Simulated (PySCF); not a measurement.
# At²⁺ (quartet) at other levels of theory

Aim: see what other levels and later steps give for At²⁺ (quartet).

Method: method and basis as typed in the scripts; program: PySCF 2.14.0.

3 further runs of the same task are left out: 1 for a known fault of the program, 2 that didn't finish.

## Step 1: The atom

At²⁺ (quartet): 1 atom, charge 2, spin multiplicity 4.

## Step 2: The base run

input.py reads:

```python
from pyscf import gto, scf, mp

mol = gto.M(
    atom='At 0 0 0',
    basis='x2c-svpall',
    charge=2,
    spin=3,
    symmetry=True,
    verbose=3,
)
mf = scf.UHF(mol)
mf = mf.sfx2c1e()
mf.kernel()
mp.MP2(mf, frozen=34).kernel()
mf.dip_moment()
print('orbital energies (hartree):', [e[max(0, n-3):n+3].round(4) for e, n in zip(mf.mo_energy, mol.nelec)])
```

Command:

```
$ OMP_NUM_THREADS=1 python input.py
```

Output:

```text
converged SCF energy = -22870.4837738656  <S^2> = 3.7532218  2S+1 = 4.0016106
E(UMP2) = -22870.8051124185  E_corr = -0.32133855291216
E(SCS-UMP2) = -22870.7608251234  E_corr = -0.277051257802817
Dipole moment(X, Y, Z, Debye):  0.00000, -0.00000,  0.00000
orbital energies (hartree): [array([-1.0525, -1.0525, -1.0525, -0.1266, -0.1266, -0.1266]), array([-2.5014, -2.5014, -1.4271, -0.5955, -0.5955, -0.5955])]
```

Run time: 3.4 s. Hardware: 1 thread of Arm Neoverse V2, shared host; peak memory 0.15 GiB.

In short: E(SCF) = -22870.483774 Eh, E(MP2) − E(SCF) = -0.32134 Eh, ⟨S²⟩ = 3.753.

The quartet is typed in the script; nothing here shows that it is the ground state.

## Step 3: SCF alone

Run 1 changes step after the SCF: mp2 → none.

input.py, as its differences from that of step 2:

```diff
@@ -1,2 +1,2 @@
-from pyscf import gto, scf, mp
+from pyscf import gto, scf
 
@@ -13,3 +13,2 @@
 mf.kernel()
-mp.MP2(mf, frozen=34).kernel()
 mf.dip_moment()
```

Command:

```
$ OMP_NUM_THREADS=1 python input.py
```

Output:

```text
converged SCF energy = -22870.4837738656  <S^2> = 3.7532218  2S+1 = 4.0016106
Dipole moment(X, Y, Z, Debye):  0.00000, -0.00000,  0.00000
orbital energies (hartree): [array([-1.0525, -1.0525, -1.0525, -0.1266, -0.1266, -0.1266]), array([-2.5014, -2.5014, -1.4271, -0.5955, -0.5955, -0.5955])]
```

Wall time 3.2 s (1 thread of Arm Neoverse V2, shared host).

This run: E(SCF) = -22870.483774 Eh (no change), ⟨S²⟩ = 3.753.

## Step 4: TDHF

Run 2 changes step after the SCF: mp2 → tddft; number of roots: none → 3.

input.py, as its differences from that of step 2:

```diff
@@ -1,2 +1,2 @@
-from pyscf import gto, scf, mp
+from pyscf import gto, scf, tdscf
 
@@ -13,3 +13,6 @@
 mf.kernel()
-mp.MP2(mf, frozen=34).kernel()
+td = tdscf.TDHF(mf)
+td.nstates = 3
+td.kernel()
+td.analyze()
 mf.dip_moment()
```

Command:

```
$ OMP_NUM_THREADS=1 python input.py
```

Output:

```text
converged SCF energy = -22870.4837738656  <S^2> = 3.7532218  2S+1 = 4.0016106
Excitation energies (eV)
[12.22431909 12.2243191  12.2243191 ]

** Excitation energies and oscillator strengths **
Excited State   1:  p+0     12.22432 eV    101.42 nm  f=0.0075
Excited State   2:  ???     12.22432 eV    101.42 nm  f=0.0075
Excited State   3:  p+1     12.22432 eV    101.42 nm  f=0.0075
Dipole moment(X, Y, Z, Debye):  0.00000, -0.00000,  0.00000
orbital energies (hartree): [array([-1.0525, -1.0525, -1.0525, -0.1266, -0.1266, -0.1266]), array([-2.5014, -2.5014, -1.4271, -0.5955, -0.5955, -0.5955])]
```

Run time: 7.4 s. Hardware: 1 thread of Arm Neoverse V2, shared host.

Result: E(SCF) = -22870.483774 Eh (no change), ⟨S²⟩ = 3.753, excitations 12.22, 12.22, 12.22 eV.

Spectrum from the printed roots.

excitation energy (eV) (relative intensity): 12.22 (100)

## Step 5: M06 (UKS)

Run 3 changes functional: none (Hartree–Fock) → m06; SCF type: UHF → UKS; step after the SCF: mp2 → analyze.

input.py reads:

```python
from pyscf import gto, dft

mol = gto.M(
    atom='At 0 0 0',
    basis='x2c-svpall',
    charge=2,
    spin=3,
    symmetry=True,
    verbose=3,
)
mf = dft.UKS(mol, xc='m06')
mf = mf.sfx2c1e()
mf.kernel()
mf.analyze()
print('orbital energies (hartree):', [e[max(0, n-3):n+3].round(4) for e, n in zip(mf.mo_energy, mol.nelec)])
```

Command:

```
$ OMP_NUM_THREADS=1 python input.py
```

Output:

```text
converged SCF energy = -22877.0222961418  <S^2> = 3.7503083  2S+1 = 4.0001542
TODO: total wave-function symmetry for SO3
alpha occupancy for each irrep:    s+0  p-1  p+0  p+1  d-2  d-1  d+0  d+1  d+2  f-3  f-2  f-1  f+0  f+1  f+2  f+3
                                    12    0    0    0    0    0    0    0    0    0    0    0    0    0    0    0
beta  occupancy for each irrep:    s+0  p-1  p+0  p+1  d-2  d-1  d+0  d+1  d+2  f-3  f-2  f-1  f+0  f+1  f+2  f+3
                                    12    0    0    0    0    0    0    0    0    0    0    0    0    0    0    0
**** MO energy ****
alpha MO #1 (s+0 #1), energy= -3520.15258519337 occ= 1
alpha MO #2 (s+0 #2), energy= -640.653863942597 occ= 1
alpha MO #3 (p-1 #1), energy= -547.759585538357 occ= 1
alpha MO #4 (p+0 #1), energy= -547.759585538377 occ= 1
alpha MO #5 (p+1 #1), energy= -547.759585538374 occ= 1
alpha MO #6 (s+0 #3), energy= -157.726807771762 occ= 1
alpha MO #7 (p-1 #2), energy= -131.111182437124 occ= 1
alpha MO #8 (p+0 #2), energy= -131.11118243709 occ= 1
alpha MO #9 (p+1 #2), energy= -131.111182437083 occ= 1
alpha MO #10 (d-2 #1), energy= -103.827102004644 occ= 1
alpha MO #11 (d-1 #1), energy= -103.827102004653 occ= 1
alpha MO #12 (d+0 #1), energy= -103.827102004646 occ= 1
alpha MO #13 (d+1 #1), energy= -103.827102004644 occ= 1
alpha MO #14 (d+2 #1), energy= -103.827102004641 occ= 1
alpha MO #15 (s+0 #4), energy= -38.1306421351914 occ= 1
alpha MO #16 (p-1 #3), energy= -29.3217658610106 occ= 1
alpha MO #17 (p+0 #3), energy= -29.3217658610057 occ= 1
alpha MO #18 (p+1 #3), energy= -29.3217658610405 occ= 1
alpha MO #19 (d-2 #2), energy= -19.0924824563936 occ= 1
alpha MO #20 (d-1 #2), energy= -19.0924824563934 occ= 1
alpha MO #21 (d+0 #2), energy= -19.0924824563845 occ= 1
alpha MO #22 (d+1 #2), energy= -19.0924824563873 occ= 1
alpha MO #23 (d+2 #2), energy= -19.0924824563638 occ= 1
alpha MO #24 (f-3 #1), energy= -8.09196363965503 occ= 1
alpha MO #25 (f-2 #1), energy= -8.09196363963722 occ= 1
alpha MO #26 (f-1 #1), energy= -8.09196363964609 occ= 1
alpha MO #27 (f+0 #1), energy= -8.09196363966705 occ= 1
alpha MO #28 (f+1 #1), energy= -8.09196363964807 occ= 1
alpha MO #29 (f+2 #1), energy= -8.09196363965417 occ= 1
alpha MO #30 (f+3 #1), energy= -8.09196363965512 occ= 1
alpha MO #31 (s+0 #5), energy= -7.79058085767358 occ= 1
alpha MO #32 (p-1 #4), energy= -5.2382501757928 occ= 1
alpha MO #33 (p+0 #4), energy= -5.23825017579559 occ= 1
alpha MO #34 (p+1 #4), energy= -5.23825017579335 occ= 1
alpha MO #35 (d-2 #3), energy= -2.25852788001987 occ= 1
alpha MO #36 (d-1 #3), energy= -2.25852788002565 occ= 1
alpha MO #37 (d+0 #3), energy= -2.25852788001038 occ= 1
alpha MO #38 (d+1 #3), energy= -2.25852788002926 occ= 1
alpha MO #39 (d+2 #3), energy= -2.25852788000881 occ= 1
alpha MO #40 (s+0 #6), energy= -1.43947009767671 occ= 1
alpha MO #41 (p-1 #5), energy= -0.91835468613146 occ= 1
alpha MO #42 (p+0 #5), energy= -0.918354686246326 occ= 1
alpha MO #43 (p+1 #5), energy= -0.918354686092281 occ= 1
alpha MO #44 (d-2 #4), energy= -0.270251259355973 occ= 0
alpha MO #45 (d-1 #4), energy= -0.27025125938352 occ= 0
alpha MO #46 (d+0 #4), energy= -0.270251259345058 occ= 0
alpha MO #47 (d+1 #4), energy= -0.270251259380976 occ= 0
alpha MO #48 (d+2 #4), energy= -0.270251259363249 occ= 0
alpha MO #49 (s+0 #7), energy= -0.250992454431499 occ= 0
alpha MO #50 (p-1 #6), energy= -0.0134481303059508 occ= 0
alpha MO #51 (p+0 #6), energy= -0.0134481304753238 occ= 0
alpha MO #52 (p+1 #6), energy= -0.0134481302152625 occ= 0
alpha MO #53 (f-3 #2), energy= 1.45235217678557 occ= 0
alpha MO #54 (f-2 #2), energy= 1.45235217681688 occ= 0
alpha MO #55 (f-1 #2), energy= 1.45235217677171 occ= 0
alpha MO #56 (f+0 #2), energy= 1.45235217678146 occ= 0
alpha MO #57 (f+1 #2), energy= 1.4523521767677 occ= 0
alpha MO #58 (f+2 #2), energy= 1.45235217677196 occ= 0
alpha MO #59 (f+3 #2), energy= 1.45235217678003 occ= 0
alpha MO #60 (p-1 #7), energy= 3.79874029015745 occ= 0
alpha MO #61 (p+0 #7), energy= 3.79874029012703 occ= 0
alpha MO #62 (p+1 #7), energy= 3.79874029015164 occ= 0
beta  MO #1 (s+0 #1), energy= -3520.1498268504 occ= 1
beta  MO #2 (s+0 #2), energy= -640.652336954755 occ= 1
beta  MO #3 (p-1 #1), energy= -547.756674722801 occ= 1
beta  MO #4 (p+0 #1), energy= -547.756674722821 occ= 1
beta  MO #5 (p+1 #1), energy= -547.756674722818 occ= 1
beta  MO #6 (s+0 #3), energy= -157.72525423154 occ= 1
beta  MO #7 (p-1 #2), energy= -131.108755260004 occ= 1
beta  MO #8 (p+0 #2), energy= -131.10875525997 occ= 1
beta  MO #9 (p+1 #2), energy= -131.108755259962 occ= 1
beta  MO #10 (d-2 #1), energy= -103.825290997518 occ= 1
beta  MO #11 (d-1 #1), energy= -103.825290997527 occ= 1
beta  MO #12 (d+0 #1), energy= -103.825290997521 occ= 1
beta  MO #13 (d+1 #1), energy= -103.825290997519 occ= 1
beta  MO #14 (d+2 #1), energy= -103.825290997515 occ= 1
beta  MO #15 (s+0 #4), energy= -38.1274142362002 occ= 1
beta  MO #16 (p+1 #3), energy= -29.318120728529 occ= 1
beta  MO #17 (p-1 #3), energy= -29.3181207284991 occ= 1
beta  MO #18 (p+0 #3), energy= -29.3181207284947 occ= 1
beta  MO #19 (d-2 #2), energy= -19.0894537303632 occ= 1
beta  MO #20 (d-1 #2), energy= -19.0894537303633 occ= 1
beta  MO #21 (d+0 #2), energy= -19.0894537303543 occ= 1
beta  MO #22 (d+1 #2), energy= -19.0894537303571 occ= 1
beta  MO #23 (d+2 #2), energy= -19.0894537303335 occ= 1
beta  MO #24 (f-3 #1), energy= -8.08843009608711 occ= 1
beta  MO #25 (f-2 #1), energy= -8.08843009606951 occ= 1
beta  MO #26 (f-1 #1), energy= -8.08843009607858 occ= 1
beta  MO #27 (f+0 #1), energy= -8.08843009609948 occ= 1
beta  MO #28 (f+1 #1), energy= -8.08843009608047 occ= 1
beta  MO #29 (f+2 #1), energy= -8.08843009608647 occ= 1
beta  MO #30 (f+3 #1), energy= -8.08843009608721 occ= 1
beta  MO #31 (s+0 #5), energy= -7.77763824765608 occ= 1
beta  MO #32 (p-1 #4), energy= -5.22859948617351 occ= 1
beta  MO #33 (p+0 #4), energy= -5.22859948617723 occ= 1
beta  MO #34 (p+1 #4), energy= -5.22859948617364 occ= 1
beta  MO #35 (d-2 #3), energy= -2.24747033662831 occ= 1
beta  MO #36 (d-1 #3), energy= -2.24747033663484 occ= 1
beta  MO #37 (d+0 #3), energy= -2.24747033661964 occ= 1
beta  MO #38 (d+1 #3), energy= -2.24747033663817 occ= 1
beta  MO #39 (d+2 #3), energy= -2.24747033661727 occ= 1
beta  MO #40 (s+0 #6), energy= -1.36292904701131 occ= 1
beta  MO #41 (p-1 #5), energy= -0.772607754612148 occ= 0
beta  MO #42 (p+0 #5), energy= -0.772607754735516 occ= 0
beta  MO #43 (p+1 #5), energy= -0.77260775456894 occ= 0
beta  MO #44 (d-2 #4), energy= -0.203971834098556 occ= 0
beta  MO #45 (d-1 #4), energy= -0.203971834126797 occ= 0
beta  MO #46 (d+0 #4), energy= -0.203971834088405 occ= 0
beta  MO #47 (d+1 #4), energy= -0.203971834124099 occ= 0
beta  MO #48 (d+2 #4), energy= -0.203971834105811 occ= 0
beta  MO #49 (s+0 #7), energy= -0.162932757219734 occ= 0
beta  MO #50 (p-1 #6), energy= 0.0959462957994144 occ= 0
beta  MO #51 (p+0 #6), energy= 0.0959462956388886 occ= 0
beta  MO #52 (p+1 #6), energy= 0.0959462958862574 occ= 0
beta  MO #53 (f-3 #2), energy= 1.46449610234799 occ= 0
beta  MO #54 (f-2 #2), energy= 1.46449610237952 occ= 0
beta  MO #55 (f-1 #2), energy= 1.46449610233457 occ= 0
beta  MO #56 (f+0 #2), energy= 1.4644961023443 occ= 0
beta  MO #57 (f+1 #2), energy= 1.46449610233043 occ= 0
beta  MO #58 (f+2 #2), energy= 1.46449610233461 occ= 0
beta  MO #59 (f+3 #2), energy= 1.46449610234245 occ= 0
beta  MO #60 (p-1 #7), energy= 3.85587321101641 occ= 0
beta  MO #61 (p+0 #7), energy= 3.8558732109883 occ= 0
beta  MO #62 (p+1 #7), energy= 3.85587321100942 occ= 0
 ** Mulliken pop alpha/beta on meta-lowdin orthogonal AOs **
 ** Mulliken atomic charges   ( Nelec_alpha | Nelec_beta ) **
charge of  0At =      2.00000  (    43.00000     40.00000 )
Dipole moment(X, Y, Z, Debye):  0.00000, -0.00000,  0.00000
orbital energies (hartree): [array([-0.9184, -0.9184, -0.9184, -0.2703, -0.2703, -0.2703]), array([-2.2475, -2.2475, -1.3629, -0.7726, -0.7726, -0.7726])]
```

Wall time 6.5 s (1 thread of Arm Neoverse V2, shared host); peak memory 0.21 GiB.

Outcome: E(SCF) = -22877.022296 Eh, ⟨S²⟩ = 3.750.

## Step 6: Tpssh (UKS)

Run 4 changes functional: none (Hartree–Fock) → tpssh; SCF type: UHF → UKS; step after the SCF: mp2 → analyze.

input.py reads:

```python
from pyscf import gto, dft

mol = gto.M(
    atom='At 0 0 0',
    basis='x2c-svpall',
    charge=2,
    spin=3,
    symmetry=True,
    verbose=3,
)
mf = dft.UKS(mol, xc='tpssh')
mf = mf.sfx2c1e()
mf.kernel()
mf.analyze()
print('orbital energies (hartree):', [e[max(0, n-3):n+3].round(4) for e, n in zip(mf.mo_energy, mol.nelec)])
```

Command:

```
$ OMP_NUM_THREADS=1 python input.py
```

Output:

```text
converged SCF energy = -22875.8924432121  <S^2> = 3.7510389  2S+1 = 4.0005194
TODO: total wave-function symmetry for SO3
alpha occupancy for each irrep:    s+0  p-1  p+0  p+1  d-2  d-1  d+0  d+1  d+2  f-3  f-2  f-1  f+0  f+1  f+2  f+3
                                    12    0    0    0    0    0    0    0    0    0    0    0    0    0    0    0
beta  occupancy for each irrep:    s+0  p-1  p+0  p+1  d-2  d-1  d+0  d+1  d+2  f-3  f-2  f-1  f+0  f+1  f+2  f+3
                                    12    0    0    0    0    0    0    0    0    0    0    0    0    0    0    0
**** MO energy ****
alpha MO #1 (s+0 #1), energy= -3516.75169700231 occ= 1
alpha MO #2 (s+0 #2), energy= -638.514521215271 occ= 1
alpha MO #3 (p-1 #1), energy= -546.107510450134 occ= 1
alpha MO #4 (p+0 #1), energy= -546.107510450153 occ= 1
alpha MO #5 (p+1 #1), energy= -546.107510450151 occ= 1
alpha MO #6 (s+0 #3), energy= -156.652141678105 occ= 1
alpha MO #7 (p-1 #2), energy= -130.254182344861 occ= 1
alpha MO #8 (p+0 #2), energy= -130.254182344826 occ= 1
alpha MO #9 (p+1 #2), energy= -130.254182344818 occ= 1
alpha MO #10 (d-2 #1), energy= -103.121369505452 occ= 1
alpha MO #11 (d-1 #1), energy= -103.121369505461 occ= 1
alpha MO #12 (d+0 #1), energy= -103.121369505454 occ= 1
alpha MO #13 (d+1 #1), energy= -103.121369505452 occ= 1
alpha MO #14 (d+2 #1), energy= -103.121369505448 occ= 1
alpha MO #15 (s+0 #4), energy= -37.6037364647929 occ= 1
alpha MO #16 (p-1 #3), energy= -28.8917127073167 occ= 1
alpha MO #17 (p+0 #3), energy= -28.8917127073118 occ= 1
alpha MO #18 (p+1 #3), energy= -28.8917127073463 occ= 1
alpha MO #19 (d-2 #2), energy= -18.7668911827183 occ= 1
alpha MO #20 (d-1 #2), energy= -18.7668911827179 occ= 1
alpha MO #21 (d+0 #2), energy= -18.766891182709 occ= 1
alpha MO #22 (d+1 #2), energy= -18.766891182712 occ= 1
alpha MO #23 (d+2 #2), energy= -18.7668911826885 occ= 1
alpha MO #24 (f-3 #1), energy= -7.89376622614165 occ= 1
alpha MO #25 (f-2 #1), energy= -7.89376622612458 occ= 1
alpha MO #26 (f-1 #1), energy= -7.89376622613284 occ= 1
alpha MO #27 (f+0 #1), energy= -7.89376622615364 occ= 1
alpha MO #28 (f+1 #1), energy= -7.89376622613478 occ= 1
alpha MO #29 (f+2 #1), energy= -7.89376622614066 occ= 1
alpha MO #30 (f+3 #1), energy= -7.89376622614183 occ= 1
alpha MO #31 (s+0 #5), energy= -7.62992422980356 occ= 1
alpha MO #32 (p-1 #4), energy= -5.10468542690518 occ= 1
alpha MO #33 (p+0 #4), energy= -5.10468542690816 occ= 1
alpha MO #34 (p+1 #4), energy= -5.10468542690567 occ= 1
alpha MO #35 (d-2 #3), energy= -2.19075541729201 occ= 1
alpha MO #36 (d-1 #3), energy= -2.19075541729701 occ= 1
alpha MO #37 (d+0 #3), energy= -2.19075541728153 occ= 1
alpha MO #38 (d+1 #3), energy= -2.19075541730115 occ= 1
alpha MO #39 (d+2 #3), energy= -2.19075541728113 occ= 1
alpha MO #40 (s+0 #6), energy= -1.43344574249535 occ= 1
alpha MO #41 (p-1 #5), energy= -0.907142491552106 occ= 1
alpha MO #42 (p+0 #5), energy= -0.907142491671639 occ= 1
alpha MO #43 (p+1 #5), energy= -0.907142491510681 occ= 1
alpha MO #44 (d-2 #4), energy= -0.286481900887802 occ= 0
alpha MO #45 (d-1 #4), energy= -0.286481900919665 occ= 0
alpha MO #46 (d+0 #4), energy= -0.28648190088177 occ= 0
alpha MO #47 (d+1 #4), energy= -0.286481900915756 occ= 0
alpha MO #48 (d+2 #4), energy= -0.286481900895055 occ= 0
alpha MO #49 (s+0 #7), energy= -0.277205361788132 occ= 0
alpha MO #50 (p-1 #6), energy= -0.0232033856868421 occ= 0
alpha MO #51 (p+0 #6), energy= -0.0232033858555982 occ= 0
alpha MO #52 (p+1 #6), energy= -0.0232033855961822 occ= 0
alpha MO #53 (f-3 #2), energy= 1.41640280569527 occ= 0
alpha MO #54 (f-2 #2), energy= 1.41640280572759 occ= 0
alpha MO #55 (f-1 #2), energy= 1.41640280568289 occ= 0
alpha MO #56 (f+0 #2), energy= 1.41640280569265 occ= 0
alpha MO #57 (f+1 #2), energy= 1.41640280567845 occ= 0
alpha MO #58 (f+2 #2), energy= 1.4164028056823 occ= 0
alpha MO #59 (f+3 #2), energy= 1.41640280568973 occ= 0
alpha MO #60 (p-1 #7), energy= 3.73393192444646 occ= 0
alpha MO #61 (p+0 #7), energy= 3.73393192441845 occ= 0
alpha MO #62 (p+1 #7), energy= 3.73393192443838 occ= 0
beta  MO #1 (s+0 #1), energy= -3516.74877916487 occ= 1
beta  MO #2 (s+0 #2), energy= -638.513547876782 occ= 1
beta  MO #3 (p-1 #1), energy= -546.105421025004 occ= 1
beta  MO #4 (p+0 #1), energy= -546.105421025024 occ= 1
beta  MO #5 (p+1 #1), energy= -546.105421025021 occ= 1
beta  MO #6 (s+0 #3), energy= -156.650397504968 occ= 1
beta  MO #7 (p-1 #2), energy= -130.252013050036 occ= 1
beta  MO #8 (p+0 #2), energy= -130.252013050001 occ= 1
beta  MO #9 (p+1 #2), energy= -130.252013049993 occ= 1
beta  MO #10 (d-2 #1), energy= -103.119615006316 occ= 1
beta  MO #11 (d-1 #1), energy= -103.119615006325 occ= 1
beta  MO #12 (d+0 #1), energy= -103.119615006318 occ= 1
beta  MO #13 (d+1 #1), energy= -103.119615006317 occ= 1
beta  MO #14 (d+2 #1), energy= -103.119615006312 occ= 1
beta  MO #15 (s+0 #4), energy= -37.6007173986609 occ= 1
beta  MO #16 (p-1 #3), energy= -28.8884887117764 occ= 1
beta  MO #17 (p+0 #3), energy= -28.8884887117721 occ= 1
beta  MO #18 (p+1 #3), energy= -28.888488711806 occ= 1
beta  MO #19 (d-2 #2), energy= -18.7637029938051 occ= 1
beta  MO #20 (d-1 #2), energy= -18.763702993805 occ= 1
beta  MO #21 (d+0 #2), energy= -18.7637029937962 occ= 1
beta  MO #22 (d+1 #2), energy= -18.763702993799 occ= 1
beta  MO #23 (d+2 #2), energy= -18.7637029937753 occ= 1
beta  MO #24 (f-3 #1), energy= -7.89000837376937 occ= 1
beta  MO #25 (f-2 #1), energy= -7.89000837375254 occ= 1
beta  MO #26 (f-1 #1), energy= -7.89000837376107 occ= 1
beta  MO #27 (f+0 #1), energy= -7.89000837378182 occ= 1
beta  MO #28 (f+1 #1), energy= -7.89000837376287 occ= 1
beta  MO #29 (f+2 #1), energy= -7.89000837376867 occ= 1
beta  MO #30 (f+3 #1), energy= -7.89000837376957 occ= 1
beta  MO #31 (s+0 #5), energy= -7.61947921415689 occ= 1
beta  MO #32 (p-1 #4), energy= -5.09486490017915 occ= 1
beta  MO #33 (p+0 #4), energy= -5.09486490018324 occ= 1
beta  MO #34 (p+1 #4), energy= -5.09486490017916 occ= 1
beta  MO #35 (d-2 #3), energy= -2.17255881762055 occ= 1
beta  MO #36 (d-1 #3), energy= -2.17255881762711 occ= 1
beta  MO #37 (d+0 #3), energy= -2.17255881761192 occ= 1
beta  MO #38 (d+1 #3), energy= -2.17255881763068 occ= 1
beta  MO #39 (d+2 #3), energy= -2.17255881760965 occ= 1
beta  MO #40 (s+0 #6), energy= -1.32970950752193 occ= 1
beta  MO #41 (p+0 #5), energy= -0.782094724514558 occ= 0
beta  MO #42 (p-1 #5), energy= -0.782094724384459 occ= 0
beta  MO #43 (p+1 #5), energy= -0.782094724338131 occ= 0
beta  MO #44 (s+0 #7), energy= -0.246554719914734 occ= 0
beta  MO #45 (d-2 #4), energy= -0.212763671025125 occ= 0
beta  MO #46 (d-1 #4), energy= -0.212763671056193 occ= 0
beta  MO #47 (d+0 #4), energy= -0.212763671018098 occ= 0
beta  MO #48 (d+1 #4), energy= -0.212763671052576 occ= 0
beta  MO #49 (d+2 #4), energy= -0.212763671032376 occ= 0
beta  MO #50 (p-1 #6), energy= 0.0142106402562239 occ= 0
beta  MO #51 (p+0 #6), energy= 0.0142106400911324 occ= 0
beta  MO #52 (p+1 #6), energy= 0.0142106403453588 occ= 0
beta  MO #53 (f-3 #2), energy= 1.42524767300164 occ= 0
beta  MO #54 (f-2 #2), energy= 1.42524767303341 occ= 0
beta  MO #55 (f-1 #2), energy= 1.42524767298829 occ= 0
beta  MO #56 (f+0 #2), energy= 1.42524767299805 occ= 0
beta  MO #57 (f+1 #2), energy= 1.42524767298407 occ= 0
beta  MO #58 (f+2 #2), energy= 1.42524767298814 occ= 0
beta  MO #59 (f+3 #2), energy= 1.42524767299608 occ= 0
beta  MO #60 (p-1 #7), energy= 3.76451325642575 occ= 0
beta  MO #61 (p+0 #7), energy= 3.76451325639683 occ= 0
beta  MO #62 (p+1 #7), energy= 3.76451325641874 occ= 0
 ** Mulliken pop alpha/beta on meta-lowdin orthogonal AOs **
 ** Mulliken atomic charges   ( Nelec_alpha | Nelec_beta ) **
charge of  0At =      2.00000  (    43.00000     40.00000 )
Dipole moment(X, Y, Z, Debye):  0.00000, -0.00000,  0.00000
orbital energies (hartree): [array([-0.9071, -0.9071, -0.9071, -0.2865, -0.2865, -0.2865]), array([-2.1726, -2.1726, -1.3297, -0.7821, -0.7821, -0.7821])]
```

Wall time 6.4 s (1 thread of Arm Neoverse V2, shared host).

Outcome: E(SCF) = -22875.892443 Eh, ⟨S²⟩ = 3.751.

## Step 7: Comparison

| run | E(SCF) (hartree) | from base (eV) | gap, α spin (eV) | after the SCF |
| --- | --- | --- | --- | --- |
| base | -22870.483774 | 0 | 25.20 | MP2 correlation -8.744 eV, core frozen |
| SCF alone | -22870.483774 | 0.0000 | 25.20 | n/a |
| TDHF | -22870.483774 | 0.0000 | 25.20 | lowest root found 12.22 eV |
| m06 (UKS) | -22877.022296 | not comparable | 17.64 | n/a |
| tpssh (UKS) | -22875.892443 | not comparable | 16.89 | n/a |

Wall time on 1 thread of Arm Neoverse V2, shared host, start-up included: base 3.4 s; SCF alone 3.2 s; TDHF 7.4 s; m06 (UKS) 6.5 s; tpssh (UKS) 6.4 s.

**Reading.** The α-spin gap between the frontier levels is 16.9 eV with tpssh (10 % exact exchange) and 17.6 eV with m06 (27 %): exact exchange opens it. A lower total energy from another functional means nothing by itself.
